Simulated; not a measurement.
The system is EuMo.

```
CELL_PARAMETERS angstrom
3.53145 0.00000 0.00000
0.00000 3.53145 0.00000
0.00000 0.00000 3.53145
ATOMIC_POSITIONS crystal
Eu 0.50000 0.50000 0.50000
Mo 0.00000 0.00000 0.00000
```

The cell was built by a generator and needn't be a form met in nature.

- Program: an electronic-structure code
- Task: relaxation of cell and atoms
- Functional: RPBE
- Potentials or basis: built-in PAW
- Cutoff: 420 eV (not typed: the program's choice for these potentials)
- k mesh: 6 × 6 × 6
- Occupations: fermi-dirac, width 0.05 eV
- Spin: collinear spin, ferromagnetic start
- Starting moments: [7.0, 1.0] μB

At the start: volume 22.02 Å³/atom.

Where does the relaxation end?

It ends after 5 steps and the volume is 24.91 Å³/atom (+13.1 %); space group Pm-3m (No. 221, to 0.05 Å); moment 3.93 μB per cell.

The path:
| step | energy change (eV) | largest force (eV/Å) | volume (Å³) |
| --- | --- | --- | --- |
| 1 | 0.0000 | 0.0000 | 44.04 |
| 2 | -0.0676 | 0.0000 | 47.06 |
| 3 | -0.0868 | 0.0000 | 49.90 |
| 4 | -0.0869 | 0.0000 | 49.81 |
| 5 | -0.0883 | 0.0000 | 49.81 |

Final structure:
```yaml
crystal:
  lattice:
    - [3.67939, 0.00000, 0.00000]
    - [0.00000, 3.67939, 0.00000]
    - [0.00000, 0.00000, 3.67939]
  atoms:
    - { symbol: Eu, position: [0.50000, 0.50000, 0.50000] }
    - { symbol: Mo, position: [0.00000, 0.00000, 0.00000] }
```

Caveat: the plane-wave basis is chosen anew once the cell has moved, so the energies of steps on either side of that aren't comparable; without U or exact exchange the f levels are misplaced, which can close gaps and shift moments and volumes; the PAW data sets come from PBE, with cores solved anew for the run's functional, which leaves a small shift of forces and pressure; the starting moments weren't kept.

Run time: the RPBE cell relaxation behind this (2 atoms in its input) took 18 s on 2 threads of Arm Neoverse V1, with a peak memory of 0.36 GiB. Launch command: `dft run input.yaml --threads 2 --pin off --max-ram 5632MiB --backend cpu --events-out ev --progress --plain --runs-dir out`. The host was shared, so the time is rough. The program was a development build.
